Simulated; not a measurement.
# HfSb2: a trial structure relaxed

Aim: relax HfSb2 from this start, fluorite type (Fm-3m, No. 225), and see where it ends.


Method: DFT PBE, scalar-relativistic, plane waves, PAW.

### 1 The system as given

It takes space group Fm-3m (No. 225, cubic). Conventional cell: a = 6.599 Å, b = 6.599 Å, c = 6.599 Å, α = 90.00°, β = 90.00°, γ = 90.00°. Hf (site symmetry m-3m) has 8 Sb at 2.86 Å as nearest neighbours. Around Sb (site symmetry -43m) lie 4 Hf at 2.86 Å.

As a file:

```cif
data_structure
_symmetry_space_group_name_H-M 'P 1'
_symmetry_Int_Tables_number 1
_cell_length_a 4.6663
_cell_length_b 4.6663
_cell_length_c 4.6663
_cell_angle_alpha 60.000
_cell_angle_beta 60.000
_cell_angle_gamma 60.000
_cell_volume 71.85
loop_
_atom_site_label
_atom_site_type_symbol
_atom_site_fract_x
_atom_site_fract_y
_atom_site_fract_z
_atom_site_occupancy
Hf1 Hf 0.00000 0.00000 0.00000 1
Sb1 Sb 0.25000 0.25000 0.25000 1
Sb2 Sb 0.75000 0.75000 0.75000 1
```

This is candidate A: fluorite type (Fm-3m, No. 225).

### 2 Probe: one point at the start (candidate A)

input.yaml

```yaml
crystal:
  lattice:
    - [0.0, 3.2995789713, 3.2995789713]
    - [3.2995789713, 0.0, 3.2995789713]
    - [3.2995789713, 3.2995789713, 0.0]
  atoms:
    - { symbol: Hf, position: [0.0, 0.0, 0.0] }
    - { symbol: Sb, position: [0.25, 0.25, 0.25] }
    - { symbol: Sb, position: [0.75, 0.75, 0.75] }
basis:
  ecutwfc: 420
kpoints:
  mp_grid: { grid: [6, 6, 6] }
hamiltonian:
  xc: pbe
scf:
  occupations: { method: gaussian, width: 0.1 }
  lower_state_search: "off"
output:
  forces: true
  stress: true
  eigenvalues: true
```

Launch:

```bash
$ dft run input.yaml --threads 1 --pin off --max-ram 2560MiB --backend cpu --events-out ev --progress --plain --runs-dir out
```

Log, shortened:

```text
Warning: RAYON_NUM_THREADS=1 ignored (pool sized by the plan → 1); use --threads N
[...]
Pseudopotentials: kind: paw
Pseudopotential: Hf, paw, valence charge 26, recommended cutoff 420 eV (normal), Hf.paw
Pseudopotential: Sb, paw, valence charge 15, recommended cutoff 420 eV (normal), Sb.paw
Functional definition: PBE
[...]
Crystal: 3 atoms, lattice volume = 71.846 Å³
Basis set: ecut = 420 eV, 1411 PW (Γ), exchange–correlation on 64×64×64 points (8 copies of the dense FFT grid, shifted against one another)
Bands: 34, of which v1, the nominal top of the filled ones, is band 28 counted from 1 (27 counted from 0)
Symmetry: 48 space group operations
Space group: Fm-3m (ITA 225), of the structure as read, at distance tolerance 4.2e-5 Å
[...]
SCF iter   6: F=-28689.741716 eV  HF=-28689.741716 eV  |F-HF|=5.80e-8  |Δ(HF+E_count)|=   1.02e-6  Δρ=8.62e-6  dr2=9.46e-8  ethr=1.79e-10  ⟨swp⟩=7.2  Hψ=2729  notcnv=0
[...]
SCF converged after 6 iterations
Free energy (F): -28689.741716 eV
[...]
E sigma→0 (E₀):  -28689.735666 eV
Entropy (-TS):   -0.012100 eV (-4.033 meV/atom)
Fermi energy:    15.065955 eV
[...]
--- Forces (eV/Å), atoms counted from 1 ---
  atom   1  Hf    -0.00000000    -0.00000000    -0.00000000
  atom   2  Sb     0.00000000    -0.00000000    -0.00000000
  atom   3  Sb     0.00000000    -0.00000000    -0.00000000
[...]
--- Stress (GPa, compression-positive) ---
       17.259337      -0.000000       0.000000
        0.000000      17.259337       0.000000
        0.000000       0.000000      17.259337
  P = ⅓ Tr σ = 17.2593 GPa (172.593 kbar)
--- Band table (eV; the first three rows and the last of 16) ---
[...]
```

Wall time 2.8 s (1 thread of Arm Neoverse V1, shared host); peak memory 0.35 GiB.

From the probe: pressure 17.3 GPa, largest force 0.00 eV/Å, gap on this mesh none (metal). With stress or forces this large, a rough relaxation on a coarse mesh goes ahead of the careful one.

### 3 Rough relaxation on the coarse mesh (candidate A)

input.yaml, as its differences from that of step 2:

```diff
@@ -12,3 +12,3 @@
 kpoints:
-  mp_grid: { grid: [6, 6, 6] }
+  mp_grid: { grid: [4, 4, 4] }
 hamiltonian:
@@ -22 +22,6 @@
   eigenvalues: true
+relax:
+  adjacent_minimum: "off"
+  f_tol: 0.04
+  max_steps: 70
+  cell: { stress_tol: 0.4 }
```

Launch:

```bash
$ dft run input.yaml --threads 1 --pin off --max-ram 2560MiB --backend cpu --events-out ev --progress --plain --runs-dir out
```

Log:

```text
Warning: RAYON_NUM_THREADS=1 ignored (pool sized by the plan → 1); use --threads N
Engine: dft, aarch64-unknown-linux-gnu
[... 4 set-up lines as earlier in the session ...]
  parameter kappa = 0.804
  parameter beta = 0.06672455060314922
  exchange = pbe_x(kappa = kappa, mu = beta*pi^2/3)
  correlation = pbe_c(beta = beta)
Crystal: 3 atoms, lattice volume = 71.846 Å³
Basis set: ecut = 420 eV, 1411 PW (Γ), exchange–correlation on 64×64×64 points (8 copies of the dense FFT grid, shifted against one another)
Bands: 34, of which v1, the nominal top of the filled ones, is band 28 counted from 1 (27 counted from 0)
[... 2 set-up lines as earlier in the session ...]
k-points: 8 of 64
Non-local potential: Hf, projectors of the file, l = 0: 3, l = 1: 2, l = 2: 2, l = 3: 3
Non-local potential: Sb, projectors of the file, l = 0: 2, l = 1: 2, l = 2: 2, l = 3: 2
PAW form: soft (Blöchl's): semilocal exchange-correlation on the pseudo side does not see the compensation charge
PAW one-centre angular grid: Hf, 590 points (default); XC on 64 Gauss nodes
PAW one-centre angular grid: Sb, 590 points (default); XC on 64 Gauss nodes
Initial density: superposition of atomic densities (neutral atoms: chi_scale 0, normalization atom), corrected by the library's trained network
Initial wavefunctions: pseudopotential atomic-orbital guess
Functional: x = pbe(κ = 0.804, μ = 0.2195149727645171), c = pbe(β = 0.06672455060314922)
SCF iter   1: F=—  HF=-28689.880219 eV  |F-HF|=—  |Δ(HF+E_count)|=         —  Δρ=3.18e-3  dr2=5.67e-3  ethr=1.77e-3  ⟨swp⟩=5.8  Hψ=1016  notcnv=0
preconditioner: auto → LDOS  [insulator: Δε(μ)=0.237 eV  Ē_g=21.507 eV  σ=0.100 eV  W_gap=0.58  n_scr=14 (ndim 8)  ℏωp=32.2 eV  f_vac=0.044  D(μ)=2.08/eV (n_scr^D=14)  ε∞_Penn≈3.2  β→1.0]
SCF iter   2: F=—  HF=-28689.880514 eV  |F-HF|=—  |Δ(HF+E_count)|=   2.95e-4  Δρ=9.52e-4  dr2=6.09e-4  ethr=1.01e-5  ⟨swp⟩=2.0  Hψ=537  notcnv=0  defer=1
SCF iter   3: F=—  HF=-28689.880547 eV  |F-HF|=—  |Δ(HF+E_count)|=   3.34e-5  Δρ=4.87e-4  dr2=2.07e-4  ethr=1.09e-6  ⟨swp⟩=2.0  Hψ=452  notcnv=0  defer=3
SCF iter   4: F=—  HF=-28689.880469 eV  |F-HF|=—  |Δ(HF+E_count)|=   7.85e-5  Δρ=9.23e-5  dr2=4.81e-6  ethr=3.70e-7  ⟨swp⟩=2.0  Hψ=452  notcnv=0  defer=2
SCF iter   5: F=—  HF=-28689.880477 eV  |F-HF|=—  |Δ(HF+E_count)|=   8.35e-6  Δρ=5.18e-5  dr2=1.59e-6  ethr=8.58e-9  ⟨swp⟩=2.6  Hψ=495  notcnv=0  defer=2
SCF iter   6: F=—  HF=-28689.880477 eV  |F-HF|=—  |Δ(HF+E_count)|=   2.62e-7  Δρ=2.18e-5  dr2=2.77e-7  ethr=2.84e-9  ⟨swp⟩=2.0  Hψ=484  notcnv=0  defer=2
SCF iter   7: F=-28689.880477 eV  HF=-28689.880477 eV  |F-HF|=1.84e-8  |Δ(HF+E_count)|=   6.85e-8  Δρ=4.42e-6  dr2=1.23e-8  ethr=1.79e-10  ⟨swp⟩=8.9  Hψ=1245  notcnv=0
SCF 1 converged in 7 iterations: F = -28689.880477 eV  dr2 = 1.23e-8
relax step   1: F+E_penalty+E_count = -28689.88047687 eV  Δ(F+E_penalty+E_count) = +0.000e0 eV  max|allowed force component| = 1.850e-17 eV/Å  Δτ_max = 0.0000 Å  P = +16.955 GPa  Ω = 71.846 Å³  (7 SCF iters, dr2 threshold 1.00e-7 eV, accepted)
Crystal: 3 atoms, lattice volume = 82.720 Å³
Basis set: ecut = 420 eV, 1639 PW (Γ), exchange–correlation on 64×64×64 points (8 copies of the dense FFT grid, shifted against one another)
Initial density: handed on by an earlier stage of this run
Initial wavefunctions: those handed on with the density
iter 1 solved again at ethr=1.19e-3 eV; its pass at ethr=3.10e-3 eV (dr2=6.68e-1 eV) is discarded
SCF iter   1: F=—  HF=-28690.641373 eV  |F-HF|=—  |Δ(HF+E_count)|=         —  Δρ=1.67e-2  dr2=6.73e-1  ethr=1.19e-3  ⟨swp⟩=1.0  Hψ=1565  notcnv=0
preconditioner: auto → LDOS  [metal: Δε(μ)=0.084 eV  Ē_g=21.170 eV  σ=0.100 eV  W_gap=0.45  n_scr=14 (ndim 8)  ℏωp=30.0 eV  f_vac=0.076  D(μ)=2.21/eV (n_scr^D=14)  β→1.0]
SCF iter   2: F=—  HF=-28690.467251 eV  |F-HF|=—  |Δ(HF+E_count)|=   1.74e-1  Δρ=5.33e-3  dr2=1.51e-2  ethr=1.19e-3  ⟨swp⟩=2.9  Hψ=392  notcnv=0
SCF iter   3: F=—  HF=-28690.475191 eV  |F-HF|=—  |Δ(HF+E_count)|=   7.94e-3  Δρ=2.60e-3  dr2=9.99e-3  ethr=2.70e-5  ⟨swp⟩=2.0  Hψ=531  notcnv=0
SCF iter   4: F=—  HF=-28690.472044 eV  |F-HF|=—  |Δ(HF+E_count)|=   3.15e-3  Δρ=1.20e-3  dr2=7.19e-4  ethr=1.78e-5  ⟨swp⟩=2.0  Hψ=490  notcnv=0
SCF iter   5: F=—  HF=-28690.471499 eV  |F-HF|=—  |Δ(HF+E_count)|=   5.45e-4  Δρ=3.96e-4  dr2=1.43e-4  ethr=1.28e-6  ⟨swp⟩=2.1  Hψ=511  notcnv=0
SCF iter   6: F=—  HF=-28690.471450 eV  |F-HF|=—  |Δ(HF+E_count)|=   4.98e-5  Δρ=1.33e-4  dr2=1.33e-5  ethr=2.55e-7  ⟨swp⟩=2.2  Hψ=461  notcnv=0
SCF iter   7: F=—  HF=-28690.471456 eV  |F-HF|=—  |Δ(HF+E_count)|=   6.53e-6  Δρ=1.91e-5  dr2=3.81e-7  ethr=2.38e-8  ⟨swp⟩=2.0  Hψ=475  notcnv=0
SCF iter   8: F=-28690.471456 eV  HF=-28690.471456 eV  |F-HF|=3.81e-9  |Δ(HF+E_count)|=   4.84e-8  Δρ=4.86e-6  dr2=1.76e-8  ethr=5.36e-10  ⟨swp⟩=7.5  Hψ=1299  notcnv=0
SCF 2 converged in 8 iterations: F = -28690.471456 eV  dr2 = 1.76e-8
relax step   2: F+E_penalty+E_count = -28690.47145605 eV  Δ(F+E_penalty+E_count) = -5.910e-1 eV  max|allowed force component| = 9.946e-17 eV/Å  Δτ_max = 0.0000 Å  P = +2.339 GPa  Ω = 82.720 Å³  energy of the carried Pulay correction = -2.757e-3 eV  (8 SCF iters, dr2 threshold 3.00e-7 eV, accepted)
Crystal: 3 atoms, lattice volume = 84.771 Å³
iter 1 solved again at ethr=4.72e-5 eV; its pass at ethr=3.10e-3 eV (dr2=2.64e-2 eV) is discarded
SCF iter   1: F=—  HF=-28690.494969 eV  |F-HF|=—  |Δ(HF+E_count)|=         —  Δρ=3.27e-3  dr2=2.66e-2  ethr=4.72e-5  ⟨swp⟩=1.0  Hψ=1275  notcnv=0
preconditioner: auto → LDOS  [metal: Δε(μ)=0.030 eV  Ē_g=19.477 eV  σ=0.100 eV  W_gap=0.17  n_scr=14 (ndim 8)  ℏωp=27.9 eV  f_vac=0.066  D(μ)=3.36/eV (n_scr^D=26)  β→1.0]
SCF iter   2: F=—  HF=-28690.489467 eV  |F-HF|=—  |Δ(HF+E_count)|=   5.50e-3  Δρ=9.05e-4  dr2=8.50e-4  ethr=4.72e-5  ⟨swp⟩=2.0  Hψ=300  notcnv=0
SCF iter   3: F=—  HF=-28690.490060 eV  |F-HF|=—  |Δ(HF+E_count)|=   5.93e-4  Δρ=6.80e-4  dr2=2.25e-4  ethr=1.52e-6  ⟨swp⟩=3.0  Hψ=566  notcnv=0
SCF iter   4: F=—  HF=-28690.489381 eV  |F-HF|=—  |Δ(HF+E_count)|=   6.79e-4  Δρ=2.87e-4  dr2=1.28e-4  ethr=4.02e-7  ⟨swp⟩=3.0  Hψ=552  notcnv=0
SCF iter   5: F=—  HF=-28690.489341 eV  |F-HF|=—  |Δ(HF+E_count)|=   4.03e-5  Δρ=4.92e-5  dr2=1.24e-6  ethr=2.29e-7  ⟨swp⟩=2.0  Hψ=491  notcnv=0
SCF iter   6: F=-28690.489341 eV  HF=-28690.489341 eV  |F-HF|=7.37e-8  |Δ(HF+E_count)|=   7.69e-8  Δρ=1.92e-5  dr2=1.57e-7  ethr=5.36e-10  ⟨swp⟩=7.2  Hψ=1477  notcnv=0
SCF 3 converged in 6 iterations: F = -28690.489341 eV  dr2 = 1.57e-7
relax step   3: F+E_penalty+E_count = -28690.48934090 eV  Δ(F+E_penalty+E_count) = -1.788e-2 eV  max|allowed force component| = 5.551e-17 eV/Å  Δτ_max = 0.0000 Å  P = +0.565 GPa  Ω = 84.771 Å³  energy of the carried Pulay correction = -3.234e-3 eV  (6 SCF iters, dr2 threshold 3.00e-7 eV, accepted)
Crystal: 3 atoms, lattice volume = 85.446 Å³
Basis set: ecut = 420 eV, 1687 PW (Γ), exchange–correlation on 64×64×64 points (8 copies of the dense FFT grid, shifted against one another)
iter 1 solved again at ethr=4.67e-6 eV; its pass at ethr=3.10e-3 eV (dr2=2.61e-3 eV) is discarded
SCF iter   1: F=—  HF=-28690.490991 eV  |F-HF|=—  |Δ(HF+E_count)|=         —  Δρ=1.04e-3  dr2=2.75e-3  ethr=4.67e-6  ⟨swp⟩=2.2  Hψ=1195  notcnv=0
preconditioner: auto → LDOS  [insulator: Δε(μ)=0.820 eV  Ē_g=19.424 eV  σ=0.100 eV  W_gap=0.52  n_scr=26 (ndim 8)  ℏωp=27.8 eV  f_vac=0.064  D(μ)=3.57/eV (n_scr^D=26)  ε∞_Penn≈3.1  β→1.0]
SCF iter   2: F=—  HF=-28690.490439 eV  |F-HF|=—  |Δ(HF+E_count)|=   5.52e-4  Δρ=2.74e-4  dr2=6.31e-5  ethr=4.67e-6  ⟨swp⟩=2.0  Hψ=306  notcnv=0
SCF iter   3: F=—  HF=-28690.490445 eV  |F-HF|=—  |Δ(HF+E_count)|=   5.97e-6  Δρ=1.85e-4  dr2=5.25e-5  ethr=1.13e-7  ⟨swp⟩=2.0  Hψ=496  notcnv=0
SCF iter   4: F=—  HF=-28690.490422 eV  |F-HF|=—  |Δ(HF+E_count)|=   2.34e-5  Δρ=6.32e-5  dr2=1.88e-6  ethr=9.37e-8  ⟨swp⟩=2.0  Hψ=494  notcnv=0
SCF iter   5: F=-28690.490419 eV  HF=-28690.490419 eV  |F-HF|=1.71e-7  |Δ(HF+E_count)|=   2.28e-6  Δρ=1.61e-5  dr2=1.80e-7  ethr=5.36e-10  ⟨swp⟩=7.5  Hψ=1538  notcnv=0
SCF 4 converged in 5 iterations: F = -28690.490419 eV  dr2 = 1.80e-7
relax step   4: F+E_penalty+E_count = -28690.49041923 eV  Δ(F+E_penalty+E_count) = -1.078e-3 eV  max|allowed force component| = 7.093e-17 eV/Å  Δτ_max = 0.0000 Å  P = +0.025 GPa  Ω = 85.446 Å³  energy of the carried Pulay correction = -3.388e-3 eV  (5 SCF iters, dr2 threshold 3.00e-7 eV, accepted)
Basis set: ecut = 420 eV, 1687 PW (Γ), exchange–correlation on 72×72×72 points (8 copies of the dense FFT grid, shifted against one another)
Initial wavefunctions: pseudopotential atomic-orbital guess (no wavefunctions were taken with the density)
iter 1 solved again at ethr=2.05e-7 eV; its pass at ethr=3.10e-3 eV (dr2=1.15e-4 eV) is discarded
SCF iter   1: F=—  HF=-28690.493328 eV  |F-HF|=—  |Δ(HF+E_count)|=         —  Δρ=1.58e-4  dr2=3.01e-6  ethr=2.05e-7  ⟨swp⟩=3.2  Hψ=1613  notcnv=0
preconditioner: auto → LDOS  [insulator: Δε(μ)=0.820 eV  Ē_g=19.417 eV  σ=0.100 eV  W_gap=0.56  n_scr=26 (ndim 8)  ℏωp=27.8 eV  f_vac=0.064  D(μ)=3.66/eV (n_scr^D=26)  ε∞_Penn≈3.1  β→1.0]
SCF iter   2: F=—  HF=-28690.493342 eV  |F-HF|=—  |Δ(HF+E_count)|=   1.33e-5  Δρ=4.69e-5  dr2=1.04e-6  ethr=5.37e-9  ⟨swp⟩=2.0  Hψ=496  notcnv=0
SCF iter   3: F=—  HF=-28690.493340 eV  |F-HF|=—  |Δ(HF+E_count)|=   1.80e-6  Δρ=1.77e-5  dr2=4.27e-7  ethr=1.85e-9  ⟨swp⟩=2.0  Hψ=496  notcnv=0
SCF iter   4: F=—  HF=-28690.493340 eV  |F-HF|=—  |Δ(HF+E_count)|=   2.82e-7  Δρ=4.66e-6  dr2=2.43e-8  ethr=7.62e-10  ⟨swp⟩=2.0  Hψ=492  notcnv=0
SCF iter   5: F=—  HF=-28690.493340 eV  |F-HF|=—  |Δ(HF+E_count)|=   1.78e-8  Δρ=1.44e-6  dr2=3.15e-9  ethr=4.34e-11  ⟨swp⟩=2.0  Hψ=496  notcnv=0
SCF iter   6: F=-28690.493340 eV  HF=-28690.493340 eV  |F-HF|=3.64e-12  |Δ(HF+E_count)|=  8.44e-10  Δρ=2.93e-7  dr2=7.24e-11  ethr=3.43e-12  ⟨swp⟩=4.9  Hψ=891  notcnv=0
SCF 5 converged in 6 iterations: F = -28690.493340 eV  dr2 = 7.24e-11
relax step   5: F+E_penalty+E_count = -28690.49333952 eV  Δ(F+E_penalty+E_count) = -2.920e-3 eV  max|allowed force component| = 8.558e-17 eV/Å  Δτ_max = 0.0000 Å  P = +0.043 GPa  Ω = 85.446 Å³  stress off target by 4.30e-2 GPa  SCF on the basis re-selected at this cell (its energy is not comparable with the rows above)  (6 SCF iters)
basis re-selected at this cell: Δ(F+E_penalty+E_count) = -2.920e-3 eV, ΔP = +0.018 GPa vs the last step (what re-selecting the basis moved, of the pressure what is left beyond the Pulay correction that the steps carried, after the strain that the cell walked since its last selection, with what the two solves' SCF thresholds leave and, on support functions, any second-order correction that the steps lacked; it is no measure of the basis error at this ecutwfc). The dense FFT grid was sized anew with the basis: this SCF ran on 36×36×36 points, the steps before it on 32×32×32, so part of this shift can come from that change (see relax.cell in the input reference). This SCF's stress stands 4.30e-2 GPa from its target on what of the cell is left free (relax.cell.stress_tol is 4.00e-1 GPa) and its largest allowed force component is 8.56e-17 eV/Å (relax.f_tol is 4.00e-2 eV/Å): within both
SCF converged after 6 iterations
Free energy (F): -28690.493340 eV
Harris-Foulkes:  -28690.493340 eV  (|F-HF|=3.64e-12)
Internal energy: -28690.475030 eV  (E = F + TS)
E sigma→0 (E₀):  -28690.484185 eV
Entropy (-TS):   -0.018309 eV (-6.103 meV/atom)
Fermi energy:    11.746660 eV
--- Per-component energies (eV) ---
  E_band       = -450.547403
  E_kinetic    = 836.522117
  E_local      = -9743.244115  (includes V_loc(G=0)·N_el)
  E_nonlocal   = -519.177772
  E_hartree    = 4499.671004
  E_xc         = -576.035057
  E_vxc        = -457.653443  (∫ρ·V_xc dr)
  E_paw        = -16078.750413  (= ΣΔE_a)
  E_vpaw       = 433.663199  (= ΣTr[D̂ρ^β])
  E_aug_tail   = -0.000004  (compensation charges beyond the density's cutoff)
  E_ewald      = -7109.460789
  E_smearing   = -0.018309  (= −TS)
  E_closure    = -0.000000  (closes the sum)
  Σ components = -28690.493340   (vs F -28690.493340, Δ=0.00e0)
--- Forces (eV/Å), atoms counted from 1 ---
  atom   1  Hf    -0.00000000     0.00000000     0.00000000
  atom   2  Sb    -0.00000000     0.00000000     0.00000000
  atom   3  Sb     0.00000000    -0.00000000    -0.00000000
  max |Σ_I F_I| component: 2.78e-17 eV/Å
--- Stress (GPa, compression-positive) ---
        0.042958      -0.000000       0.000000
        0.000000       0.042958      -0.000000
        0.000000       0.000000       0.042958
  P = ⅓ Tr σ = 0.0430 GPa (0.430 kbar)
--- Band table (eV; the first three rows and the last of 8) ---
  k-point 0: bands = ["-50.6772", "-19.3318", "-19.3318", "-19.3318", "-16.6275", "-16.6275", "-16.6003", "-16.6003", "-16.6003", "-16.5902", "-16.5902", "-16.5902", "-16.5503", "-16.5503", "-0.6651", "-0.6651", "-0.6651", "-0.6460", "-0.6460", "-0.6460", "-0.6412", "0.6777", "5.4129", "8.4987", "8.4987", "8.4987", "12.5628", "12.5628", "13.3414", "13.3414", "13.3414", "15.6599", "15.6599", "15.6599"]
  k-point 1: bands = ["-50.6772", "-19.3311", "-19.3311", "-19.3302", "-16.6161", "-16.6161", "-16.6086", "-16.6018", "-16.6018", "-16.5904", "-16.5904", "-16.5899", "-16.5616", "-16.5616", "-0.6665", "-0.6646", "-0.6646", "-0.6467", "-0.6467", "-0.6459", "-0.6376", "1.2132", "4.2398", "8.8324", "8.8324", "9.8980", "11.1910", "11.3658", "11.3658", "13.5558", "13.5558", "14.4854", "16.3221", "16.3221"]
  k-point 2: bands = ["-50.6772", "-19.3304", "-19.3304", "-19.3286", "-16.6049", "-16.6035", "-16.6035", "-16.6017", "-16.5919", "-16.5919", "-16.5891", "-16.5891", "-16.5870", "-16.5870", "-0.6674", "-0.6641", "-0.6641", "-0.6474", "-0.6474", "-0.6459", "-0.6336", "2.3485", "2.8358", "9.2807", "9.2807", "9.5503", "10.7375", "10.7375", "11.0191", "12.9276", "12.9276", "15.0645", "17.1435", "17.1435"]
  k-point 7: bands = ["-50.6772", "-19.3292", "-19.3292", "-19.3289", "-16.6120", "-16.6101", "-16.6101", "-16.6016", "-16.5986", "-16.5986", "-16.5968", "-16.5951", "-16.5669", "-16.5669", "-0.6658", "-0.6658", "-0.6637", "-0.6474", "-0.6472", "-0.6472", "-0.6310", "2.9500", "2.9500", "6.9284", "7.7199", "10.2664", "10.2664", "11.7354", "12.8221", "13.4819", "15.0517", "15.3486", "15.3486", "16.9101"]
--- Relaxed structure (4 steps of the walk, 4 accepted, 1 SCFs on fresh bases) ---
  F+E_penalty+E_count = -28690.49333952 eV   max|allowed force component| = 8.558e-17 eV/Å   (the final SCF, on the basis selected at the relaxed cell)
  cell:  # Å, volume = 85.4455 Å³
    - [7.515673748520996e-34, 3.4958522766305995, 3.4958522766305995]
    - [3.4958522766305995, -7.6430580493433856e-34, 3.4958522766305995]
    - [3.4958522766305995, 3.4958522766305995, -1.146458707401508e-34]
  atoms:
    - { symbol: Hf, position: [-5.299313864789574e-34, 7.258119429497146e-34, 1.1770060338374787e-34] }
    - { symbol: Sb, position: [0.24999999999999997, 0.24999999999999997, 0.24999999999999997] }
    - { symbol: Sb, position: [0.7499999999999999, 0.7499999999999999, 0.7499999999999999] }
```

It took 9.5 s on 1 thread of Arm Neoverse V1, shared host; peak memory 0.36 GiB.

The steps of the relaxation:

| step | energy from step 1 (eV/cell) | largest force component (eV/Å) | pressure (GPa) | volume (Å³) |
| --- | --- | --- | --- | --- |
| 1 | 0.0000 | 0.0000 | 16.95 | 71.85 |
| 2 | -0.5910 | 0.0000 | 2.34 | 82.72 |
| 3 | -0.6089 | 0.0000 | 0.56 | 84.77 |
| 4 | -0.6099 | 0.0000 | 0.02 | 85.45 |
| 5 | -0.6129 | 0.0000 | 0.04 | 85.45 |

Step 1 is the start. Step 5 repeats the geometry before it on a plane-wave basis chosen anew for that cell, so its energy need not be comparable with the rows above.

Lengths and angles in the start's conventional setting:

|  | before | after | change |
| --- | --- | --- | --- |
| a (Å) | 6.599 | 6.992 | +5.9 % |
| b (Å) | 6.599 | 6.992 | +5.9 % |
| c (Å) | 6.599 | 6.992 | +5.9 % |
| volume (Å³/atom) | 23.95 | 28.48 | +18.9 % |
| shortest distance (Å) | 2.858 | 3.027 | +5.9 % |
| space group (0.01 Å) | Fm-3m | Fm-3m | same |

The run keeps the 48 symmetry operations of the start, so it could not have lowered the symmetry.

(Part 1 of 3 ends here.)
